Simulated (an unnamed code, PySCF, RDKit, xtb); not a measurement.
# C3H5AlF2: from the formula to a structure, part 2 of 2

Task: start from the formula C3H5AlF2, draw up candidate structures, narrow them down in stages, and characterise the one that lies lowest at 298.15 K.

xtb, the unnamed code and PySCF; isolated molecules. The steps go on from the part before.

## (11) c337a at MP2/def2-TZVPP

File input.yaml:

```yaml
crystal:
  periodic: [false, false, false]
  atoms:
    - symbol: C
      position_ang: [1.789005, -2.168446, 0.415499]
    - symbol: C
      position_ang: [1.405836, -2.538713, 1.815800]
    - symbol: C
      position_ang: [0.296447, -2.154862, 2.480952]
    - symbol: Al
      position_ang: [-1.082268, -1.021272, 1.780928]
    - symbol: F
      position_ang: [-2.411707, -0.607476, 2.684196]
    - symbol: F
      position_ang: [-1.026579, -0.391685, 0.240414]
    - symbol: H
      position_ang: [1.912193, -3.074858, -0.202809]
    - symbol: H
      position_ang: [2.767757, -1.657549, 0.405923]
    - symbol: H
      position_ang: [1.047266, -1.514283, -0.065027]
    - symbol: H
      position_ang: [2.125741, -3.194224, 2.329212]
    - symbol: H
      position_ang: [0.187315, -2.530376, 3.507202]
basis:
  gaussian:
    orbitals: def2-TZVPP
correlation:
  method: mp2
  frozen_orbitals: {C: 1, Al: 5, H: 0, F: 1}
```

Launch:

```sh
$ dft run input.yaml --threads 2 --pin off --max-ram 4350MiB --events-out events.jsonl --progress --plain --runs-dir runs
```

The log of the run (excerpt; [...] marks lines left out):

```text
Warning: RAYON_NUM_THREADS=2 ignored (pool sized by the plan → 2); use --threads N
Functional definition: HF
  name "HF"
[...]
1621 factors; integrals over basis functions are off by at most 1.1e-3 eV
[...]
mean field -15173.17713872 eV, -557.6039750993 hartree, gradient 5.7e-6 eV, S^2 0.000000; 0 other end points of the search recorded, 0 dependent functions left out
10 core orbitals not correlated: weight in the atoms' cores, before any rotation towards them, 1.000 or more for the frozen orbitals, at most 0.000 for the correlated occupied ones
reference -15173.17713872 eV, -557.6039750993 hartree; 17, 17 occupied and 240, 240 virtual orbitals, 1621 factors
second order -29.11100626 eV of doubles, -0.00000000 eV of singles
Total energy: -15202.28814499 eV, -558.6737848473 hartree
```

Wall time 7.2 s (2 threads of Arm Neoverse V2, shared host); peak memory 0.67 GiB.

## (12) c823a at CCSD(T)/def2-SVP

File input.yaml:

```yaml
crystal:
  periodic: [false, false, false]
  atoms:
    - {symbol: C, position_ang: [-0.641096, -0.488139, 1.223099]}
    - {symbol: C, position_ang: [-1.440648, -1.499252, 0.460725]}
    - {symbol: C, position_ang: [-1.015919, -2.719246, 0.071443]}
    - {symbol: Al, position_ang: [-2.190592, -3.872628, -0.899538]}
    - {symbol: F, position_ang: [-3.729468, -3.353048, -1.250942]}
    - {symbol: F, position_ang: [-1.776831, -5.389389, -1.430003]}
    - {symbol: H, position_ang: [-0.561368, 0.454693, 0.653953]}
    - {symbol: H, position_ang: [0.373431, -0.850280, 1.446849]}
    - {symbol: H, position_ang: [-1.141659, -0.232021, 2.173393]}
    - {symbol: H, position_ang: [-2.464946, -1.186076, 0.211010]}
    - {symbol: H, position_ang: [0.011889, -3.005000, 0.334863]}
basis:
  gaussian:
    orbitals: def2-SVP
correlation:
  method: ccsd_t
  frozen_orbitals: {C: 1, Al: 5, H: 0, F: 1}
```

Launch:

```sh
$ dft run input.yaml --threads 2 --pin off --max-ram 4350MiB --events-out events.jsonl --progress --plain --runs-dir runs
```

The log of the run (excerpt; [...] marks lines left out):

```text
Warning: RAYON_NUM_THREADS=2 ignored (pool sized by the plan → 2); use --threads N
Functional definition: HF
  name "HF"
[...]
1112 factors; integrals over basis functions are off by at most 1.3e-3 eV
[...]
mean field -15160.39272663 eV, -557.1341566204 hartree, gradient 1.2e-6 eV, S^2 0.000000; 0 other end points of the search recorded, 0 dependent functions left out
10 core orbitals not correlated: weight in the atoms' cores, before any rotation towards them, 1.000 or more for the frozen orbitals, at most 0.000 for the correlated occupied ones
reference -15160.39272663 eV, -557.1341566204 hartree; 17, 17 occupied and 86, 86 virtual orbitals, 1112 factors
second order -22.75065612 eV of doubles, -0.00000000 eV of singles
cycle   1  -23.18478137 eV  change   -4.3e-1 eV  update   1.1e-1
[...]
cycle   9  -23.85675631 eV  change   -1.7e-5 eV  update   3.0e-5
perturbative correction -0.59840054 eV, -0.0219908144 hartree
Total energy: -15184.84788348 eV, -558.0328670585 hartree
```

Wall time 16 s (2 threads of Arm Neoverse V2, shared host); peak memory 0.59 GiB.

## (13) The ranking

Energies in kcal/mol from c823a; G adds the thermal terms to the CCSD(T)/def2-SVP + MP2/def2-TZVPP - MP2/def2-SVP energy. The columns left of the relaxed level are at the tight-binding geometries.

```tsv
label	SMILES	spin	GFN2-xTB	HF/STO-3G	r2SCAN-D4/def2-SVP	B3LYP-D3(BJ)/def2-SVP	HF/def2-SVP	MP2/def2-SVP	CCSD(T)/def2-SVP + MP2/def2-TZVPP - MP2/def2-SVP	G	share at equilibrium	T1
c823a	C/C=[CH]/[Al]([F])[F]	singlet	0.0	0.0	0.0	0.0	0.0	0.0	0.0	0.0	86.1 %	0.013
c337a	C/C=[CH]\[Al]([F])[F]	singlet	-0.2	1.4	1.0	-0.3	1.0	0.6	0.8	1.2	11.2 %	0.013
c316a	C=[C](C)[Al]([F])[F]	singlet	0.4	1.4	1.4	2.6	3.7	2.6	2.5	2.3	1.7 %	0.013
c843a	C=C[CH2][Al]([F])[F]	singlet	3.2	3.4	3.4	3.6	6.6	4.2	4.2	2.6	1.0 %	0.013
```

Lowest found: c823a, `C/C=[CH]/[Al]([F])[F]`, a singlet of point group Cs. Bond lengths: C1–C2 1.498 Å, C2–C3 1.349 Å, C3–Al4 1.911 Å, Al4–F5 1.662 Å, Al4–F6 1.659 Å, C1–H7 1.104 Å, C1–H8 1.100 Å, C1–H9 1.104 Å, C2–H10 1.100 Å, C3–H11 1.099 Å. Some angles: C1–C2–C3 126.1°, C2–C3–Al4 119.9°, C3–Al4–F5 119.2°, C3–Al4–F6 124.1°, F5–Al4–F6 116.7°, C1–C2–H10 114.9°, C3–C2–H10 119.0°, C2–C1–H7 110.6°, C2–C1–H8 111.9°, C2–C1–H9 110.7°.

```xyz
11

C    -0.6411   -0.4881    1.2231
C    -1.4406   -1.4993    0.4607
C    -1.0159   -2.7192    0.0714
Al   -2.1906   -3.8726   -0.8995
F    -3.7295   -3.3530   -1.2509
F    -1.7768   -5.3894   -1.4300
H    -0.5614    0.4547    0.6540
H     0.3734   -0.8503    1.4468
H    -1.1417   -0.2320    2.1734
H    -2.4649   -1.1861    0.2110
H     0.0119   -3.0050    0.3349
```

## (14) Density, orbitals and dipole (PBE0/def2-SVPD)

input.yaml, as its differences from that of step 12:

```diff
@@ -16,5 +16,7 @@
   gaussian:
-    orbitals: def2-SVP
-correlation:
-  method: ccsd_t
-  frozen_orbitals: {C: 1, Al: 5, H: 0, F: 1}
+    orbitals: def2-SVPD
+hamiltonian:
+  xc: pbe0
+output:
+  forces: true
+  orbitals: {seedname: orbitals}
```

Launch:

```sh
$ dft run input.yaml --threads 2 --pin off --max-ram 4350MiB --events-out events.jsonl --progress --plain --runs-dir runs
```

The log of the run (excerpt; [...] marks lines left out):

```text
Warning: RAYON_NUM_THREADS=2 ignored (pool sized by the plan → 2); use --threads N
Functional definition: PBE0
  name "PBE0"
[...]
1442 factors; their error is unknown
[...]
mean field -15206.83251134 eV, -558.8407872304 hartree, gradient 3.0e-5 eV, S^2 0.000000; 0 other end points of the search recorded, 0 dependent functions left out
[...]
reference -15206.83255215 eV, -558.8407887300 hartree; 27, 27 occupied and 143, 143 virtual orbitals, 1442 factors
[...]
Atom 6 at    -0.561368     0.454693     0.653953 Å, force    -0.017547    -0.075809     0.030214 eV/Å
Atom 7 at     0.373431    -0.850280     1.446849 Å, force    -0.078379     0.015516    -0.022764 eV/Å
Atom 8 at    -1.141659    -0.232021     2.173393 Å, force     0.022828    -0.028217    -0.075216 eV/Å
Atom 9 at    -2.464946    -1.186076     0.211010 Å, force     0.047912    -0.013216     0.012458 eV/Å
Atom 10 at     0.011889    -3.005000     0.334863 Å, force    -0.050750     0.014925    -0.012817 eV/Å
Dipole moment:     0.336345     0.496455     0.353307 e Å
```

Wall time 6 s (2 threads of Arm Neoverse V2, shared host).

## (15) Frequencies after a tight-binding relaxation (GFN2-xTB)

File start.xyz:

```xyz
11
c823a
C     -0.641096    -0.488139     1.223099
C     -1.440648    -1.499252     0.460725
C     -1.015919    -2.719246     0.071443
Al    -2.190592    -3.872628    -0.899538
F     -3.729468    -3.353048    -1.250942
F     -1.776831    -5.389389    -1.430003
H     -0.561368     0.454693     0.653953
H      0.373431    -0.850280     1.446849
H     -1.141659    -0.232021     2.173393
H     -2.464946    -1.186076     0.211010
H      0.011889    -3.005000     0.334863
```

Launch:

```sh
$ xtb start.xyz --gfn 2 --ohess tight
```

The log of the run (excerpt; [...] marks lines left out):

```text
[...]
         ::                     SUMMARY                     ::
         :::::::::::::::::::::::::::::::::::::::::::::::::::::
         :: total energy             -19.639938674940 Eh    ::
         :: gradient norm              0.000459590907 Eh/a0 ::
         :: HOMO-LUMO gap              4.491896584231 eV    ::
         ::.................................................::
         :: SCC energy               -19.830207166593 Eh    ::
         :: -> isotropic ES            0.058054318173 Eh    ::
         :: -> anisotropic ES          0.002167400779 Eh    ::
         :: -> anisotropic XC          0.003190825922 Eh    ::
         :: -> dispersion             -0.005335374162 Eh    ::
         :: repulsion energy           0.190268491652 Eh    ::
         :: add. restraining           0.000000000000 Eh    ::
         :: total charge              -0.000000000000 e     ::
         :::::::::::::::::::::::::::::::::::::::::::::::::::::
[...]
          | TOTAL ENERGY              -19.639938674935 Eh   |
          | TOTAL ENTHALPY            -19.557869048358 Eh   |
          | TOTAL FREE ENERGY         -19.600284620710 Eh   |
          | GRADIENT NORM               0.000459678237 Eh/α |
[...]
```

## (16) Electronic excitations (TD-B3LYP/def2-SVPD)

An in-house driver calls PySCF's response routines at TD-B3LYP/def2-SVPD; it has no typed input.

The log of the run:

```text
coarse grid: 10160 points
cycle   1  E = -559.0944873708  dE =  2.579e-01  |g| = 8.574e-01  |ddm| = 4.738e+00
cycle   2  E = -558.8478430520  dE =  2.466e-01  |g| = 1.506e+00  |ddm| = 2.170e+00
cycle   3  E = -559.2336314022  dE = -3.858e-01  |g| = 1.121e-01  |ddm| = 1.240e+00
cycle   4  E = -559.2365046181  dE = -2.873e-03  |g| = 3.970e-02  |ddm| = 1.768e-01
cycle   5  E = -559.2368675931  dE = -3.630e-04  |g| = 1.358e-02  |ddm| = 5.448e-02
cycle   6  E = -559.2369159583  dE = -4.837e-05  |g| = 3.564e-03  |ddm| = 2.011e-02
cycle   7  E = -559.2369190763  dE = -3.118e-06  |g| = 7.621e-04  |ddm| = 5.470e-03
final grid: 95584 points
cycle   8  E = -559.3175808372  dE = -2.600e-05  |g| = 5.564e-03  |ddm| = 8.631e-02
cycle   9  E = -559.3175726695  dE =  8.168e-06  |g| = 8.375e-03  |ddm| = 1.369e-02
cycle  10  E = -559.3175880496  dE = -1.538e-05  |g| = 6.978e-04  |ddm| = 7.890e-03
cycle  11  E = -559.3175881403  dE = -9.067e-08  |g| = 1.710e-04  |ddm| = 8.369e-04
cycle  12  E = -559.3175881468  dE = -6.505e-09  |g| = 4.249e-05  |ddm| = 2.728e-04
cycle  13  E = -559.3175881471  dE = -2.860e-10  |g| = 2.596e-05  |ddm| = 8.095e-05
converged SCF energy = -559.3175881471

Static polarisability (au): isotropic 61.055, principal 45.835 54.711 82.618

Singlet excitations
state   eV       nm        f      main configurations
  1   5.9725    207.6   0.02510   H->L+1 0.99
  2   6.1971    200.1   0.33795   H->L 0.94
  3   6.2122    199.6   0.00772   H-1->L 0.98
  4   7.1162    174.2   0.19685   H-1->L+1 0.93
  5   7.5220    164.8   0.00007   H->L+2 0.96
  6   7.6472    162.1   0.00014   H-2->L 0.94
  7   7.8747    157.4   0.00070   H->L+4 0.98
  8   8.0722    153.6   0.06469   H->L+3 0.81

Triplet excitations (Tamm-Dancoff, eV): 4.0484 5.5911 5.7959
```

The roots found:

```tsv
excited state	energy (eV)	strength
1	5.973	0.0251
2	6.197	0.3379
3	6.212	0.0077
4	7.116	0.1968
5	7.522	0.0001
6	7.647	0.0001
7	7.875	0.0007
8	8.072	0.0647
```

## (17) NMR shieldings (GIAO PBE0/pcSseg-1)

An in-house driver calls PySCF's response routines at GIAO PBE0/pcSseg-1; it has no typed input.

The log of the run:

```text
coarse grid: 10160 points
cycle   1  E = -558.9183134577  dE =  2.979e-01  |g| = 8.666e-01  |ddm| = 2.960e+00
cycle   2  E = -558.7742168053  dE =  1.441e-01  |g| = 1.337e+00  |ddm| = 1.268e+00
cycle   3  E = -559.0478291725  dE = -2.736e-01  |g| = 8.061e-02  |ddm| = 7.621e-01
cycle   4  E = -559.0492130809  dE = -1.384e-03  |g| = 3.398e-02  |ddm| = 9.182e-02
cycle   5  E = -559.0494715847  dE = -2.585e-04  |g| = 1.004e-02  |ddm| = 2.914e-02
cycle   6  E = -559.0494963449  dE = -2.476e-05  |g| = 2.871e-03  |ddm| = 9.986e-03
cycle   7  E = -559.0494983964  dE = -2.051e-06  |g| = 5.172e-04  |ddm| = 2.383e-03
final grid: 95584 points
cycle   8  E = -559.0964448405  dE = -3.193e-05  |g| = 6.138e-03  |ddm| = 1.846e-02
cycle   9  E = -559.0964406925  dE =  4.148e-06  |g| = 7.266e-03  |ddm| = 1.106e-02
cycle  10  E = -559.0964551339  dE = -1.444e-05  |g| = 6.652e-04  |ddm| = 6.258e-03
cycle  11  E = -559.0964552090  dE = -7.516e-08  |g| = 2.877e-04  |ddm| = 6.412e-04
cycle  12  E = -559.0964552278  dE = -1.877e-08  |g| = 6.503e-05  |ddm| = 2.248e-04
cycle  13  E = -559.0964552286  dE = -7.410e-10  |g| = 2.830e-05  |ddm| = 6.109e-05
converged SCF energy = -559.0964552286

GIAO shielding tensors (ppm)
atom      isotropic    diamagn.    paramagn.     s11        s22        s33       span
  0 C      155.616     249.427     -93.811    140.193    143.688    182.967     42.774
  1 C       10.005     256.712    -246.707   -132.812      7.006    155.821    288.633
  2 C       61.143     250.903    -189.760    -39.264     61.848    160.845    200.109
  3 Al     464.868     791.481    -326.614    398.912    461.048    534.644    135.732
  4 F      351.344     469.238    -117.894    264.349    340.405    449.277    184.928
  5 F      340.932     468.507    -127.575    268.766    314.168    439.861    171.094
  6 H       29.123      31.924      -2.802     25.847     27.112     34.409      8.563
  7 H       29.367      31.736      -2.368     26.271     28.738     33.094      6.823
  8 H       29.122      28.780       0.342     25.846     27.111     34.409      8.563
  9 H       24.207      31.203      -6.995     21.360     22.080     29.182      7.822
 10 H       25.713      30.712      -4.998     24.096     25.062     27.982      3.886
```

Isotropic shieldings, averaged over atoms that the bond graph makes equivalent (absolute, not shifts):

```tsv
atoms	shielding (ppm)
C1	155.6
C2	10.0
C3	61.1
Al4	464.9
F5, F6	346.1
H7, H8, H9	29.20
H10	24.21
H11	25.71
```

## (18) The cation at the same geometry (PBE0/def2-SVPD)

input.yaml, as its differences from that of step 14:

```diff
@@ -1 +1,4 @@
+basis:
+  gaussian:
+    orbitals: def2-SVPD
 crystal:
@@ -14,9 +17,7 @@
     - {symbol: H, position_ang: [0.011889, -3.005000, 0.334863]}
-basis:
-  gaussian:
-    orbitals: def2-SVPD
+total_charge: 1
+magnetization:
+  spin_polarized: true
+  initial_magnetization: 1
 hamiltonian:
   xc: pbe0
-output:
-  forces: true
-  orbitals: {seedname: orbitals}
```

Launch:

```sh
$ dft run input.yaml --threads 2 --pin off --max-ram 4350MiB --events-out events.jsonl --progress --plain --runs-dir runs
```

The log of the run (excerpt; [...] marks lines left out):

```text
Warning: RAYON_NUM_THREADS=2 ignored (pool sized by the plan → 2); use --threads N
Functional definition: PBE0
  name "PBE0"
[...]
1442 factors; their error is unknown
[...]
mean field -15196.60657096 eV, -558.4649908528 hartree, gradient 4.4e-5 eV, S^2 0.752512; 2 other end points of the search recorded, 0 dependent functions left out
reference -15196.60661265 eV, -558.4649923851 hartree; 27, 26 occupied and 143, 144 virtual orbitals, 1442 factors
Total energy: -15196.60661265 eV, -558.4649923851 hartree
```

Wall time 10 s (2 threads of Arm Neoverse V2, shared host); peak memory 0.55 GiB.

Difference from the parent: 10.23 eV.

## (19) The anion at the same geometry (PBE0/def2-SVPD)

File input.yaml:

```yaml
crystal:
  periodic: [false, false, false]
  atoms:
    - symbol: C
      position_ang: [-0.641096, -0.488139, 1.223099]
    - symbol: C
      position_ang: [-1.440648, -1.499252, 0.460725]
    - symbol: C
      position_ang: [-1.015919, -2.719246, 0.071443]
    - symbol: Al
      position_ang: [-2.190592, -3.872628, -0.899538]
    - symbol: F
      position_ang: [-3.729468, -3.353048, -1.250942]
    - symbol: F
      position_ang: [-1.776831, -5.389389, -1.430003]
    - symbol: H
      position_ang: [-0.561368, 0.454693, 0.653953]
    - symbol: H
      position_ang: [0.373431, -0.850280, 1.446849]
    - symbol: H
      position_ang: [-1.141659, -0.232021, 2.173393]
    - symbol: H
      position_ang: [-2.464946, -1.186076, 0.211010]
    - symbol: H
      position_ang: [0.011889, -3.005000, 0.334863]
basis:
  gaussian:
    orbitals: def2-SVPD
total_charge: -1
magnetization:
  spin_polarized: true
  initial_magnetization: 1
hamiltonian:
  xc: {name: PBE0}
scf:
  lower_state_search: "off"
```

Launch:

```sh
$ dft run input.yaml --threads 2 --pin off --max-ram 4350MiB --events-out events.jsonl --progress --plain --runs-dir runs
```

The log of the run (excerpt; [...] marks lines left out):

```text
Warning: RAYON_NUM_THREADS=2 ignored (pool sized by the plan → 2); use --threads N
Functional definition: PBE0
  name "PBE0"
[...]
1442 factors; their error is unknown
[...]
mean field -15206.38628707 eV, -558.8243887909 hartree, gradient 2.8e-6 eV, S^2 0.759602; 0 other end points of the search recorded, 0 dependent functions left out
reference -15206.38633597 eV, -558.8243905881 hartree; 28, 27 occupied and 142, 143 virtual orbitals, 1442 factors
Total energy: -15206.38633597 eV, -558.8243905881 hartree
Checks for a lower state left out: stability, starts, cluster_reference, orbital_swaps, neighbouring_geometries, increment
```

Run time: 37 s. Hardware: 2 threads of Arm Neoverse V2, shared host; peak memory 0.8 GiB.

Parent less the species with the added electron: -0.45 eV. The extra electron isn't bound at this geometry, so the number measures the basis, not the molecule.

## (20) The triplet at the same geometry (PBE0/def2-SVPD)

File input.yaml:

```yaml
crystal:
  periodic: [false, false, false]
  atoms:
    - {symbol: C, position_ang: [-0.641096, -0.488139, 1.223099]}
    - {symbol: C, position_ang: [-1.440648, -1.499252, 0.460725]}
    - {symbol: C, position_ang: [-1.015919, -2.719246, 0.071443]}
    - {symbol: Al, position_ang: [-2.190592, -3.872628, -0.899538]}
    - {symbol: F, position_ang: [-3.729468, -3.353048, -1.250942]}
    - {symbol: F, position_ang: [-1.776831, -5.389389, -1.430003]}
    - {symbol: H, position_ang: [-0.561368, 0.454693, 0.653953]}
    - {symbol: H, position_ang: [0.373431, -0.850280, 1.446849]}
    - {symbol: H, position_ang: [-1.141659, -0.232021, 2.173393]}
    - {symbol: H, position_ang: [-2.464946, -1.186076, 0.211010]}
    - {symbol: H, position_ang: [0.011889, -3.005000, 0.334863]}
basis:
  gaussian: {orbitals: def2-SVPD}
hamiltonian: {xc: {name: PBE0}}
magnetization: {spin_polarized: true, initial_magnetization: 2}
```

Launch:

```sh
$ dft run input.yaml --threads 2 --pin off --max-ram 4350MiB --events-out events.jsonl --progress --plain --runs-dir runs
```

The log of the run (excerpt; [...] marks lines left out):

```text
Warning: RAYON_NUM_THREADS=2 ignored (pool sized by the plan → 2); use --threads N
Functional definition: PBE0
  name "PBE0"
[...]
1442 factors; their error is unknown
[...]
mean field -15202.90528119 eV, -558.6964641845 hartree, gradient 8.9e-5 eV, S^2 2.007081; 0 other end points of the search recorded, 0 dependent functions left out
reference -15202.90532379 eV, -558.6964657498 hartree; 28, 26 occupied and 142, 144 virtual orbitals, 1442 factors
Total energy: -15202.90532379 eV, -558.6964657498 hartree
```

Wall time 8.1 s (2 threads of Arm Neoverse V2, shared host); peak memory 0.55 GiB.

It lies 3.93 eV above the singlet.

## (21) Summary of results

The summary covers parts 1 to 2.

| quantity | value |
| --- | --- |
| lowest structure found | C/C=[CH]/[Al]([F])[F], singlet, Cs |
| next finalist | C/C=[CH]\[Al]([F])[F], singlet, 1.2 kcal/mol higher in G |
| share at equilibrium, among the finalists | 86.1 % |
| funnel | 131 starts, 116 minima at GFN2-xTB, 9 screening runs, 4 rescued, 6 relaxed, 4 ranked |
| harmonic wavenumbers, lowest and highest (B3LYP-D3(BJ)/def2-SVP) | 75 and 3130 cm⁻¹ |
| rotational constants, same geometry | 0.2038, 0.04389, 0.03635 cm⁻¹ |
| dipole moment (PBE0/def2-SVPD) | 3.34 D |
| HOMO energy (PBE0/def2-SVPD) | -8.11 eV |
| LUMO energy (PBE0/def2-SVPD) | -1.24 eV |
| HOMO–LUMO gap (PBE0/def2-SVPD) | 6.87 eV |
| lowest excitation (TD-B3LYP/def2-SVPD) | 5.97 eV (f = 0.025) |
| strongest of the states computed, same level | 6.20 eV (f = 0.338) |
| lowest triplet excitation, same level, Tamm-Dancoff | 4.05 eV |
| vertical ionisation energy | 10.23 eV |
| vertical electron affinity | -0.45 eV (unbound: the value depends on the basis) |
| vertical triplet less singlet | +3.93 eV |

The lowest structure found is `C/C=[CH]/[Al]([F])[F]`. The next finalist is drawn with the same bonds. At 1.2 kcal/mol the two aren't resolved. GFN2-xTB, r2SCAN-D4/def2-SVP, B3LYP-D3(BJ)/def2-SVP, HF/def2-SVP and MP2/def2-SVP already put its bonding pattern lowest among the structures in one piece; HF/STO-3G favours the singlet [F][Al]([F])[CH]1CC1 (c863a, not a finalist). Lowest found is not proven lowest: the search is finite, and each finalist counts with one conformer. Patterns outside the rules of the enumeration were met only by chance.
